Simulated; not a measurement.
# C₂H₆OSe, SMILES CC(O)[SeH]: a ladder of methods at one geometry

Run with the DFT code, driven from Python.

`methods.py`:
```python
'''One geometry of C2H6OSe, method by method.'''

import dft

BASIS = 'def2-SVP'

molecule = (
    dft.Crystal.molecule()
    .atom('C', (-0.7989, 0.5442, -0.1099))
    .atom('C', (0.1047, -0.5959, 0.0117))
    .atom('O', (0.8242, -0.4796, 1.1787))
    .atom('Se', (1.4003, -0.6286, -1.5123))
    .atom('H', (-1.4187, 0.5005, -1.0869))
    .atom('H', (-1.5647, 0.6098, 0.7249))
    .atom('H', (-0.2551, 1.5472, -0.1156))
    .atom('H', (-0.4343, -1.5259, 0.0055))
    .atom('H', (0.2573, -0.7205, 1.9802))
    .atom('H', (1.9683, 0.6976, -1.0734))
)

calc = molecule.calculation().basis(gaussian=BASIS)

methods = ['mp2', 'ccsd', 'ccsd_t']
reports = [calc.correlation(m).run(threads=1, pin='off').report for m in methods]
print(f'Hartree-Fock reference {reports[0]["reference_energy_ev"] / 27.211386246:.6f} Ha')
best = reports[-1]['free_energy_ev'] - reports[-1]['reference_energy_ev']
for method, each in zip(methods, reports):
    gained = each['free_energy_ev'] - each['reference_energy_ev']
    print(f'{method:8s} total {each["free_energy_ev"] / 27.211386246:.6f} Ha  correlation {gained:9.4f} eV  ({100 * gained / best:.1f} % of the last)')
```

```console
$ python methods.py
Hartree-Fock reference -2553.487952 Ha
mp2      total -2554.204246 Ha  correlation  -19.4914 eV  (92.6 % of the last)
ccsd     total -2554.241242 Ha  correlation  -20.4981 eV  (97.3 % of the last)
ccsd_t   total -2554.261809 Ha  correlation  -21.0577 eV  (100.0 % of the last)
```

Notes:
- Total energies depend on the basis set; only differences at equal settings carry meaning.
- The geometry is a force-field or estimated start, not a minimum of this method, and the basis set is short of its limit. A lower total doesn't mark the better method: functionals have no common bound, and MP2 and coupled cluster aren't variational.
- Inner cores stay frozen; a filled d shell under the valence of the heavier atoms is correlated with it.
- It ran for 34 s on 1 thread of Arm Neoverse V2, with other jobs on the host, peak memory 0.54 GiB.
